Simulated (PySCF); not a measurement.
**C₅H₁₀O₃: a tour of settings**

Aim: see how C₅H₁₀O₃ (`COCOCC(C)=O`) answers to the choice of functional, basis, grid and SCF options.

The runs use PySCF 2.14.0, with density-fitted response routines of our own; the level of theory stands in each step. All values are computed, except where a source is named. Atoms are numbered from 0 throughout.

## Step 1: The starting structure

18 atoms, charge 0, multiplicity 1; geometry from: GFN2-xTB.

Bonds of the start (Å): C0–O1 1.41, O1–C2 1.39, C2–O3 1.40, O3–C4 1.41, C4–C5 1.52, C5–C6 1.50, C5–O7 1.20, C0–H8 1.09, C0–H9 1.10, C0–H10 1.09, C2–H11 1.10, C2–H12 1.10, C4–H13 1.10, C4–H14 1.10, C6–H15 1.09, C6–H16 1.08, C6–H17 1.09.

## Step 2: Shielding tensors: PBE0/pcSseg-1

Job settings and geometry (Å):

```
{"job": {"kind": "nmr", "xc": "PBE0", "basis": "pcSseg-1"}, "charge": 0, "multiplicity": 1}
C      2.416328     0.710689    -0.959156
O      2.187087    -0.365835    -0.071255
C      1.217387    -1.258438    -0.514263
O     -0.069108    -0.713514    -0.561351
C     -0.580547    -0.378493     0.712980
C     -1.888530     0.395514     0.640431
C     -2.480822     0.607465    -0.723071
O     -2.402935     0.797992     1.653058
H      1.497813     1.276071    -1.140912
H      2.806910     0.345417    -1.915334
H      3.153104     1.349629    -0.478750
H      1.261974    -2.109258     0.181670
H      1.420712    -1.597792    -1.541528
H     -0.762308    -1.292070     1.301446
H      0.145753     0.226929     1.272826
H     -3.485215     0.189033    -0.736194
H     -1.872126     0.146527    -1.491712
H     -2.574237     1.676451    -0.905301
```

Method: GIAO PBE0/pcSseg-1 NMR shielding, non-relativistic, gas phase.

Started as:

```console
$ OMP_NUM_THREADS=1 python probes_run.py task.json out
```

The driver reads the jobs from task.json and runs them one after another.

Standard output:

```text
coarse grid: 14888 points
cycle   1  E = -421.4005381847  dE =  1.129e+00  |g| = 1.012e+00  |ddm| = 3.594e+00
cycle   2  E = -420.9626016566  dE =  4.379e-01  |g| = 1.829e+00  |ddm| = 2.338e+00
cycle   3  E = -421.5782121514  dE = -6.156e-01  |g| = 2.663e-01  |ddm| = 1.791e+00
cycle   4  E = -421.5910792103  dE = -1.287e-02  |g| = 9.212e-02  |ddm| = 2.502e-01
cycle   5  E = -421.5924536335  dE = -1.374e-03  |g| = 1.982e-02  |ddm| = 6.817e-02
cycle   6  E = -421.5925309595  dE = -7.733e-05  |g| = 5.741e-03  |ddm| = 1.627e-02
cycle   7  E = -421.5925371060  dE = -6.146e-06  |g| = 1.428e-03  |ddm| = 4.651e-03
final grid: 143384 points
cycle   8  E = -421.6727028397  dE = -1.551e-05  |g| = 1.732e-02  |ddm| = 2.490e-02
cycle   9  E = -421.6725976746  dE =  1.052e-04  |g| = 2.968e-02  |ddm| = 2.858e-02
cycle  10  E = -421.6727548330  dE = -1.572e-04  |g| = 3.891e-03  |ddm| = 2.057e-02
cycle  11  E = -421.6727575797  dE = -2.747e-06  |g| = 4.028e-04  |ddm| = 2.719e-03
cycle  12  E = -421.6727576078  dE = -2.812e-08  |g| = 1.325e-04  |ddm| = 3.986e-04
cycle  13  E = -421.6727576115  dE = -3.629e-09  |g| = 2.906e-05  |ddm| = 1.311e-04
cycle  14  E = -421.6727576116  dE = -1.389e-10  |g| = 1.303e-05  |ddm| = 2.882e-05
converged SCF energy = -421.6727576116

GIAO shielding tensors (ppm)
atom      isotropic    diamagn.    paramagn.     s11        s22        s33       span
  0 C      130.437     246.078    -115.641     94.462    113.969    182.882     88.419
  1 O      288.540     396.608    -108.069    233.752    306.086    325.781     92.030
  2 C       88.261     241.540    -153.279     60.561     91.818    112.405     51.844
  3 O      270.339     400.658    -130.320    208.958    276.648    325.410    116.453
  4 C      111.416     251.310    -139.895     83.856    107.814    142.576     58.720
  5 C      -27.842     249.746    -277.587   -109.092    -65.310     90.877    199.969
  6 C      164.212     252.177     -87.966    140.842    162.420    189.373     48.530
  7 O     -327.188     397.053    -724.241   -934.059   -422.867    375.361   1309.420
  8 H       27.932      32.088      -4.156     23.159     27.722     32.914      9.755
  9 H       28.618      28.530       0.088     24.946     26.315     34.591      9.645
 10 H       28.028      28.790      -0.762     24.245     25.850     33.989      9.744
 11 H       26.689      29.248      -2.559     21.912     26.819     31.336      9.424
 12 H       26.829      29.742      -2.913     21.895     26.994     31.599      9.704
 13 H       27.992      31.335      -3.343     24.405     26.888     32.684      8.279
 14 H       27.293      33.171      -5.877     22.325     27.572     31.984      9.659
 15 H       30.003      27.338       2.665     26.697     27.677     35.636      8.939
 16 H       28.200      31.684      -3.484     23.337     28.010     33.254      9.917
 17 H       30.013      28.839       1.174     27.053     27.791     35.196      8.143
```

It took 20 s on 1 thread of Intel Xeon 6975P-C, shared host; peak memory 0.92 GiB.

The references, computed at this level on geometries of the same kind, shield at (ppm): ¹H TMS 31.72, ¹³C TMS 186.9, ¹⁷O H2O 336.1. Their shielding less the atom's gives the shift. The references are single molecules in the gas phase, so shifts against H2O, NH3, PH3, H3PO4 or CFCl3 are not on the usual liquid scales and can be off by tens of ppm. Atoms listed in one row are averaged.

```tsv
atoms	environment	σ (ppm)	δ (ppm)	δ scaled to CDCl3
C5	ketone carbonyl carbon	-27.8	214.8	207.7
C2	sp3 carbon bearing two oxygens	88.3	98.7	94.4
C4	sp3 CH2 bonded to O, α to a carbonyl	111.4	75.5	71.8
C0	methyl carbon bonded to O	130.4	56.5	53.2
C6	methyl carbon α to a carbonyl	164.2	22.7	20.3
H11, H12	hydrogen on an sp3 carbon bearing two oxygens	26.76	4.96	4.78
H13, H14	hydrogen on an sp3 CH2 bonded to O, α to a carbonyl	27.64	4.07	3.95
H8, H9, H10	hydrogen on a methyl carbon bonded to O	28.19	3.52	3.43
H15, H16, H17	hydrogen on a methyl carbon α to a carbonyl	29.41	2.31	2.28
O7	ketone oxygen	-327.2	663.3	–
O3	ether oxygen	270.3	65.7	–
O1	ether oxygen	288.5	47.5	–
```

The scaled column applies a straight-line fit of computed shieldings to shifts measured in CDCl3 (root-mean-square error 0.16 ppm for H, 1.9 ppm for C).

The run also stored atomic charges by several schemes (e):

```tsv
atoms	Mulliken	IAO	Hirshfeld	ESP fit
C0	-0.04	-0.21	-0.04	-0.14
O1	-0.52	-0.40	-0.14	-0.28
C2	0.31	0.13	0.07	-0.08
O3	-0.55	-0.41	-0.13	-0.26
C4	0.06	-0.12	-0.01	-0.20
C5	0.10	0.40	0.17	0.73
C6	-0.26	-0.49	-0.13	-0.47
O7	-0.36	-0.42	-0.24	-0.55
```

Mayer bond orders: C0–O1 0.91, O1–C2 0.98, C2–O3 0.94, O3–C4 0.89, C4–C5 0.98, C5–C6 1.00, C5–O7 2.02.

## Step 3: TDDFT and polarisability: PBE0/def2-SVPD

The job, as its differences from that of step 2:

```diff
@@ -1,2 +1,2 @@
-{"job": {"kind": "nmr", "xc": "PBE0", "basis": "pcSseg-1"}, "charge": 0, "multiplicity": 1}
+{"job": {"kind": "uv", "xc": "PBE0", "basis": "def2-SVPD", "nstates": 6, "ntriplets": 2}, "charge": 0, "multiplicity": 1}
 C      2.416328     0.710689    -0.959156
```

With the program's defaults for keys left out, this is: TDDFT PBE0/def2-SVPD, vertical, gas phase, core orbitals frozen in the response.

Standard output:

```text
coarse grid: 14888 points
cycle   1  E = -421.1719337590  dE =  1.057e+00  |g| = 9.633e-01  |ddm| = 5.915e+00
cycle   2  E = -420.7201747269  dE =  4.518e-01  |g| = 1.803e+00  |ddm| = 3.206e+00
cycle   3  E = -421.3433270684  dE = -6.232e-01  |g| = 2.481e-01  |ddm| = 2.294e+00
cycle   4  E = -421.3546228764  dE = -1.130e-02  |g| = 9.077e-02  |ddm| = 3.699e-01
cycle   5  E = -421.3560609744  dE = -1.438e-03  |g| = 1.915e-02  |ddm| = 9.708e-02
cycle   6  E = -421.3561359747  dE = -7.500e-05  |g| = 5.412e-03  |ddm| = 3.039e-02
cycle   7  E = -421.3561418966  dE = -5.922e-06  |g| = 1.237e-03  |ddm| = 7.654e-03
final grid: 143384 points
cycle   8  E = -421.4344405874  dE = -2.576e-05  |g| = 1.591e-02  |ddm| = 1.326e-01
cycle   9  E = -421.4343450212  dE =  9.557e-05  |g| = 2.754e-02  |ddm| = 4.521e-02
cycle  10  E = -421.4344872318  dE = -1.422e-04  |g| = 3.596e-03  |ddm| = 2.890e-02
cycle  11  E = -421.4344897075  dE = -2.476e-06  |g| = 4.048e-04  |ddm| = 3.874e-03
cycle  12  E = -421.4344897379  dE = -3.033e-08  |g| = 1.384e-04  |ddm| = 5.957e-04
cycle  13  E = -421.4344897420  dE = -4.135e-09  |g| = 2.743e-05  |ddm| = 2.464e-04
cycle  14  E = -421.4344897421  dE = -1.264e-10  |g| = 1.397e-05  |ddm| = 5.093e-05
converged SCF energy = -421.4344897421

Static polarisability (au): isotropic 73.825, principal 65.814 71.225 84.435

Singlet excitations
state   eV       nm        f      main configurations
  1   4.3908    282.4   0.00003   H->L 0.98
  2   6.4770    191.4   0.01050   H-2->L 0.68, H-1->L 0.31
  3   6.7527    183.6   0.00949   H-1->L 0.69, H-2->L 0.30
  4   6.9113    179.4   0.02802   H->L+1 0.89
  5   7.3951    167.7   0.00365   H-3->L 0.96
  6   7.6332    162.4   0.01356   H-1->L+1 0.55, H->L+2 0.33

Triplet excitations (Tamm-Dancoff, eV): 3.8229 5.6155
```

It took 35 s on 1 thread of Intel Xeon 6975P-C, shared host; peak memory 0.94 GiB.

Frontier orbitals and where they lie:

```tsv
orbital	eV	atoms
HOMO−3	-9.18	O1 30 %, O3 23 %, C2 14 %
HOMO−2	-8.43	O3 42 %, O1 15 %, C4 10 %
HOMO−1	-8.33	O1 51 %, O3 17 %, C0 10 %
HOMO	-7.41	O7 59 %, C5 12 %, C6 10 %
LUMO	-0.73	C5 40 %, O7 30 %, C6 9 %
LUMO+1	0.50	C0 16 %, C6 9 %, C2 9 %
LUMO+2	1.16	C6 16 %, O1 12 %, C2 8 %
```

With each of the 6 states as a Gaussian band of 0.4 eV half-width at 1/e, the curve within the window shown has maxima at 181 nm (ε 1,700) L/(mol cm). Beyond the last state computed it falls off for lack of states. The curve at chosen wavelengths:

(nm, ε (L/mol/cm)): (156, 339), (163, 726), (170, 947), (176, 1454), (183, 1646), (190, 1120), (197, 532), (204, 185), (210, 57), (217, 11), (224, 2), (231, 0), (238, 0), (244, 0), (251, 0), (258, 0), (265, 1), (272, 1), (278, 1), (285, 1), (292, 1), (299, 1), (306, 1), (312, 0), (319, 0), (326, 0)

Ground-state properties from the same run:

```tsv
property	computed
dipole moment (D)	3.16
polarisability (Å³)	10.94
HOMO–LUMO gap (eV)	6.68
−ε(HOMO) (eV)	7.41
```

## Step 4: Nuclear shieldings: PBE0/pcSseg-1

The job, as its differences from that of step 3:

```diff
@@ -1,2 +1,2 @@
-{"job": {"kind": "uv", "xc": "PBE0", "basis": "def2-SVPD", "nstates": 6, "ntriplets": 2}, "charge": 0, "multiplicity": 1}
+{"job": {"kind": "nmr", "xc": "PBE0", "basis": "pcSseg-1", "pop": true, "scf": {"damp": 0.3}}, "charge": 0, "multiplicity": 1}
 C      2.416328     0.710689    -0.959156
```

Level: GIAO PBE0/pcSseg-1 NMR shielding, non-relativistic, gas phase.

Standard output:

```text
damping 0.30 in the first 6 cycles
final grid: 143384 points
cycle   1  E = -421.4763072084  dE =  1.136e+00  |g| = 1.026e+00  |ddm| = 3.591e+00
cycle   2  E = -421.4849559680  dE = -8.649e-03  |g| = 1.021e+00  |ddm| = 1.454e+00
cycle   3  E = -421.4842371629  dE =  7.188e-04  |g| = 1.031e+00  |ddm| = 1.409e+00
cycle   4  E = -421.4205229687  dE =  6.371e-02  |g| = 1.158e+00  |ddm| = 1.576e+00
cycle   5  E = -421.4055181802  dE =  1.500e-02  |g| = 1.221e+00  |ddm| = 1.703e+00
cycle   6  E = -420.2771773767  dE =  1.128e+00  |g| = 2.572e+00  |ddm| = 3.925e+00
cycle   7  E = -419.0148562334  dE =  1.262e+00  |g| = 3.899e+00  |ddm| = 4.896e+00
cycle   8  E = -421.5739914820  dE = -2.559e+00  |g| = 6.903e-01  |ddm| = 2.083e+00
cycle   9  E = -421.6619166478  dE = -8.793e-02  |g| = 2.391e-01  |ddm| = 5.970e-01
cycle  10  E = -421.6719220676  dE = -1.001e-02  |g| = 6.973e-02  |ddm| = 2.035e-01
cycle  11  E = -421.6726285374  dE = -7.065e-04  |g| = 2.517e-02  |ddm| = 5.198e-02
cycle  12  E = -421.6727565176  dE = -1.280e-04  |g| = 2.050e-03  |ddm| = 1.662e-02
cycle  13  E = -421.6727574366  dE = -9.190e-07  |g| = 9.228e-04  |ddm| = 2.264e-03
cycle  14  E = -421.6727575788  dE = -1.422e-07  |g| = 4.032e-04  |ddm| = 8.561e-04
cycle  15  E = -421.6727576098  dE = -3.104e-08  |g| = 9.548e-05  |ddm| = 3.662e-04
cycle  16  E = -421.6727576114  dE = -1.537e-09  |g| = 3.707e-05  |ddm| = 1.271e-04
cycle  17  E = -421.6727576116  dE = -2.319e-10  |g| = 1.071e-05  |ddm| = 3.419e-05
converged SCF energy = -421.6727576116

GIAO shielding tensors (ppm)
atom      isotropic    diamagn.    paramagn.     s11        s22        s33       span
  0 C      130.438     246.078    -115.641     94.462    113.969    182.882     88.419
  1 O      288.541     396.608    -108.067    233.752    306.087    325.785     92.032
  2 C       88.261     241.540    -153.278     60.561     91.818    112.405     51.844
  3 O      270.338     400.659    -130.321    208.957    276.647    325.410    116.453
  4 C      111.416     251.310    -139.894     83.857    107.815    142.577     58.720
  5 C      -27.842     249.746    -277.588   -109.091    -65.312     90.877    199.968
  6 C      164.211     252.177     -87.966    140.843    162.420    189.372     48.530
  7 O     -327.182     397.054    -724.236   -934.048   -422.863    375.363   1309.411
  8 H       27.932      32.088      -4.156     23.159     27.722     32.914      9.755
  9 H       28.618      28.530       0.088     24.946     26.315     34.591      9.645
 10 H       28.028      28.790      -0.762     24.245     25.850     33.989      9.744
 11 H       26.689      29.248      -2.559     21.912     26.819     31.336      9.424
 12 H       26.829      29.742      -2.913     21.895     26.994     31.599      9.704
 13 H       27.993      31.335      -3.343     24.406     26.888     32.685      8.279
 14 H       27.293      33.171      -5.877     22.325     27.572     31.984      9.659
 15 H       30.003      27.338       2.665     26.697     27.677     35.636      8.939
 16 H       28.200      31.684      -3.484     23.337     28.010     33.254      9.917
 17 H       30.013      28.839       1.174     27.053     27.791     35.196      8.143
```

Wall time 26 s (1 thread of Intel Xeon 6975P-C, shared host); peak memory 0.8 GiB.

In short: δ C5 214.8, C2 98.7, C4 75.5, C0 56.5, H11 4.96, H13 4.07 ppm (means over like atoms).

(Part 1 of 2 ends here.)
